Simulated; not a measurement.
# TaSiF: what a guessed cell relaxes into, part 3 of 3

Aim: relax a trial structure of TaSiF and see where it ends.

DFT PBE, scalar-relativistic, plane waves, PAW. The steps go on from the part before.

## Step 6: Spin check on a coarse mesh

Input file input.yaml:

```yaml
crystal:
  lattice:
    - [3.578485438, 0.0, 0.0]
    - [0.0, 3.578485438, 0.0]
    - [0.0, 0.0, 4.1434988785]
  atoms:
    - { symbol: Ta, position: [0.5, 0.5, 0.0], spin: 1.0 }
    - { symbol: Si, position: [0.0, 0.0, 0.0] }
    - { symbol: F, position: [0.5, 0.5, 0.5] }
basis:
  ecutwfc: 420
kpoints:
  mp_grid: { grid: [6, 6, 4] }
hamiltonian:
  xc: pbe
scf:
  occupations: { method: gaussian, width: 0.1 }
  lower_state_search: "off"
output:
  forces: true
  stress: true
  eigenvalues: true
  populations: true
magnetization:
  spin_polarized: true
```

Command:

```
$ dft run input.yaml --threads 1 --pin off --max-ram 2560MiB --backend cpu --events-out ev --progress --plain --runs-dir out
```

Log, cut to the lines that bear on the results:

```text
[...]
SCF converged after 15 iterations
Magnetization: -0.0000 μB (12.0000 up, 12.0000 down)
Absolute magnetization: 0.0000 μB (∫|ρ↑−ρ↓|, with the PAW one-centre terms)
Spin contamination: 0.0000 ħ² per cell (⟨S²⟩ above its minimum at these occupations)
Per-site moments (μB) at R_I (Å): [(-1.646967886093188e-6, 0.8545966436906249), (1.2604179474586658e-6, 1.043778169329684), (9.716774739315725e-8, 0.8545966436906249)]
[...]
--- Band table (eV; the first three rows and the last of 60) ---
  k-point 0 ↑: bands = ["-59.4542", "-26.2517", "-25.7853", "-25.7853", "-16.0843", "-0.1108", "2.2052", "3.2610", "3.2610", "6.9529", "9.4165", "10.0196", "10.1578", "10.1578", "11.1802", "11.1802", "11.4990"]
[...]
--- Löwdin populations: 3 sites ---
  site symbol       q [e]    m [muB]
     0     Ta     12.2265    -0.0000
     1     Si      4.2816     0.0000
     2      F      7.3937     0.0000
  spilling = 0.004089 (of n_electrons = 24.000000)
```

Run time: 9.3 s. Hardware: 1 thread of Arm Neoverse N1, shared host; peak memory 0.33 GiB.

Site by site:

| atom | Löwdin electrons |
| --- | --- |
| Ta1 | 12.23 |
| Si2 | 4.28 |
| F3 | 7.39 |

The same cell is solved with trial moments on Ta. The largest site moment that stays is 0.00 μB and the cell's total 0.00 μB. The workflow keeps spin only above 0.25 μB on a site, so the next run goes without spin.

## Step 7: Final relaxation

The end of the coarse run is made exact in the group found at a tolerance of 0.06 Å and reduced to its primitive cell.

Input file input.yaml:

```yaml
crystal:
  lattice:
    - [3.578485438, 0.0, 0.0]
    - [0.0, 3.578485438, 0.0]
    - [0.0, 0.0, 4.1434988785]
  atoms:
    - { symbol: Ta, position: [0.5, 0.5, 0.0] }
    - { symbol: Si, position: [0.0, 0.0, 0.0] }
    - { symbol: F, position: [0.5, 0.5, 0.5] }
basis:
  ecutwfc: 420
kpoints:
  mp_grid: { grid: [14, 14, 12] }
hamiltonian:
  xc: pbe
scf:
  occupations: { method: gaussian, width: 0.1 }
output:
  forces: true
  stress: true
  eigenvalues: true
relax:
  adjacent_minimum: "off"
  f_tol: 0.01
  max_steps: 80
  cell: { stress_tol: 0.05 }
```

Command:

```
$ dft run input.yaml --threads 1 --pin off --max-ram 2560MiB --backend cpu --events-out ev --progress --plain --runs-dir out
```

Log, cut to the lines that bear on the results:

```text
Warning: RAYON_NUM_THREADS=1 ignored (pool sized by the plan → 1); use --threads N
[...]
Pseudopotentials: kind: paw
Pseudopotential: Ta, paw, valence charge 13, recommended cutoff 420 eV (normal), Ta.paw
Pseudopotential: Si, paw, valence charge 4, recommended cutoff 420 eV (normal), Si.paw
Pseudopotential: F, paw, valence charge 7, recommended cutoff 420 eV (normal), F.paw
Functional definition: PBE
[...]
Crystal: 3 atoms, lattice volume = 53.060 Å³
[...]
  F+E_penalty+E_count = -11376.57966809 eV   max|allowed force component| = 3.057e-30 eV/Å   (the final SCF, on the basis selected at the relaxed cell)
  cell:  # Å, volume = 53.0380 Å³
    - [3.5775572508833346, -5.731494106761584e-36, 0.0]
    - [-5.731494106761584e-36, 3.5775572508833346, 0.0]
    - [0.0, 0.0, 4.143946924689809]
  atoms:
    - { symbol: Ta, position: [0.5, 0.5, 0.0] }
    - { symbol: Si, position: [5.47482247815278e-40, 3.421764048845488e-41, 0.0] }
    - { symbol: F, position: [0.5, 0.5, 0.5] }
```

It took 59 s on 1 thread of Arm Neoverse N1, shared host; peak memory 0.48 GiB.

The steps of the relaxation:

| step | energy from step 1 (eV/cell) | largest force component (eV/Å) | pressure (GPa) | volume (Å³) |
| --- | --- | --- | --- | --- |
| 1 | 0.0000 | 0.0000 | -0.03 | 53.06 |
| 2 | 0.0000 | 0.0000 | 0.03 | 53.04 |
| 3 | 0.0000 | 0.0000 | 0.03 | 53.04 |

Step 1 is the start. Step 3 repeats the geometry before it on a plane-wave basis chosen anew for that cell, so its energy need not be comparable with the rows above.

|  | before | after | change |
| --- | --- | --- | --- |
| a (Å) | 3.578 | 3.578 | 0.0 % |
| b (Å) | 3.578 | 3.578 | 0.0 % |
| c (Å) | 4.143 | 4.144 | 0.0 % |
| volume (Å³/atom) | 17.69 | 17.68 | 0.0 % |
| shortest distance (Å) | 2.072 | 2.072 | 0.0 % |
| space group (0.01 Å) | P4/mmm | P4/mmm | same |

The run keeps the 16 symmetry operations of the start, so it could not have lowered the symmetry.

## Step 8: Changed: ecutrho_ratio 6, mp_grid.shift [0.5, 0.5, 0.5], mixing.algorithm msr1, mixing.beta 0.3

Edit input.yaml of step 7 so:

```diff
@@ -11,4 +11,5 @@
   ecutwfc: 420
+  ecutrho_ratio: 6
 kpoints:
-  mp_grid: { grid: [14, 14, 12] }
+  mp_grid: { grid: [14, 14, 12], shift: [0.5, 0.5, 0.5] }
 hamiltonian:
@@ -17,6 +18,7 @@
   occupations: { method: gaussian, width: 0.1 }
+  mixing: { algorithm: msr1, beta: 0.3 }
 output:
   forces: true
+  eigenvalues: true
   stress: true
-  eigenvalues: true
 relax:
```

Command:

```
$ dft run input.yaml --threads 1 --pin off --max-ram 2560MiB --backend cpu --events-out ev --progress --plain --runs-dir out
```

Log, cut to the lines that bear on the results:

```text
Warning: RAYON_NUM_THREADS=1 ignored (pool sized by the plan → 1); use --threads N
[...]
Pseudopotentials: kind: paw
Pseudopotential: Ta, paw, valence charge 13, recommended cutoff 420 eV (normal), Ta.paw
Pseudopotential: Si, paw, valence charge 4, recommended cutoff 420 eV (normal), Si.paw
Pseudopotential: F, paw, valence charge 7, recommended cutoff 420 eV (normal), F.paw
Functional definition: PBE
[...]
Crystal: 3 atoms, lattice volume = 53.060 Å³
[...]
  F+E_penalty+E_count = -11376.57862668 eV   max|allowed force component| = 9.729e-30 eV/Å   (the final SCF, on the basis selected at the relaxed cell)
  cell:  # Å, volume = 53.0359 Å³
    - [3.5770566139086566, -1.1462988213523168e-35, 0.0]
    - [-1.1462988213523168e-35, 3.5770566139086566, 0.0]
    - [0.0, 0.0, 4.144939003782261]
  atoms:
    - { symbol: Ta, position: [0.5, 0.5, 0.0] }
    - { symbol: Si, position: [1.6971949682273614e-38, 2.8058465200532993e-39, 0.0] }
    - { symbol: F, position: [0.5, 0.5, 0.5] }
```

Wall time 52 s (1 thread of Arm Neoverse N1, shared host); peak memory 0.44 GiB.

| run | ending | energy change | pressure (GPa) | gap (eV) | force (eV/Å) | cycles | time |
| --- | --- | --- | --- | --- | --- | --- | --- |
| step 7 | converged | 0 | 0.0 | 0.00 | 0.00 | - | 59 s |
| variant | converged | +0.3 meV/atom | 0.0 | 0.00 | 0.00 | - | 52 s |

Changing the numerical grids, k-point mesh and mixing leaves the energy as it was (+0.3 meV/atom).

## Step 9: What came out

This closing draws on all 3 parts. Changes of volume or cell count from the first structure of part 1.

```
                                                              quantity                                                                      value
                                symmetry at the end (tolerance 0.05 Å)                                               space group P4/mmm (No. 123)
                                                     conventional cell  a = 3.578 Å, b = 3.578 Å, c = 4.144 Å, α = 90.00°, β = 90.00°, γ = 90.00°
                                                                volume                                                              17.68 Å³/atom
energy over the elements (uncorrected; H, N, O, F and Cl as molecules)                                                              -0.97 eV/atom
                                                       gap on the mesh                                                               none (metal)
```

**Reading.** The symmetry goes from space group P4mm (No. 99) to space group P4/mmm (No. 123), and the volume per atom grows by 9.4 % from the first guess. It lies below the elements, which doesn't yet make it stable: competing phases were not computed in this session. No finished test with a distortion of lower symmetry is shown, so the end may be a saddle point. The runs treat Ta without spin-orbit coupling. Other magnetic orders were not searched.
